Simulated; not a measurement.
# TiPd (100): surface energy and levels

Computed with an electronic-structure code (DFT PBE, scalar-relativistic, plane waves, PAW, unless a step's input says otherwise).

### 1 The system as given

The structure is cubic, space group Pm-3m (No. 221). The conventional cell has a = 3.176 Å, b = 3.176 Å, c = 3.176 Å, α = 90.00°, β = 90.00°, γ = 90.00°. Ti (site symmetry m-3m) is surrounded by 8 Pd at 2.75 Å. Around Pd (site symmetry m-3m) lie 8 Ti at 2.75 Å.

Coordinates:

```cif
data_structure
_symmetry_space_group_name_H-M 'Pm-3m'
_symmetry_Int_Tables_number 221
_cell_length_a 3.1758
_cell_length_b 3.1758
_cell_length_c 3.1758
_cell_angle_alpha 90.000
_cell_angle_beta 90.000
_cell_angle_gamma 90.000
_cell_volume 32.03
loop_
_atom_site_label
_atom_site_type_symbol
_atom_site_symmetry_multiplicity
_atom_site_Wyckoff_symbol
_atom_site_fract_x
_atom_site_fract_y
_atom_site_fract_z
_atom_site_occupancy
Ti1 Ti 1 b 0.50000 0.50000 0.50000 1
Pd1 Pd 1 a 0.00000 0.00000 0.00000 1
```

This cell was relaxed beforehand with the same method: volume 16.01 Å³/atom, gap on the mesh none (metal).

### 2 The bulk in the cell of the plane

input.yaml reads:

```yaml
crystal:
  lattice:
    - [3.1757670163, 0.0, 0.0]
    - [0.0, 3.1757670163, 0.0]
    - [0.0, 0.0, 3.1757670163]
  atoms:
    - { symbol: Ti, position: [0.5, 0.5, 0.5] }
    - { symbol: Pd, position: [0.0, 0.0, 0.0] }
basis:
  ecutwfc: 420
kpoints:
  mp_grid: { grid: [11, 11, 11] }
hamiltonian:
  xc: pbe
scf:
  occupations: { method: gaussian, width: 0.1 }
output:
  forces: true
  stress: true
  eigenvalues: true
```

What time and memory should one allow on 1 thread of an x86-64 CPU, shared host?

About 2.7 s, with a peak of 0.37 GiB.
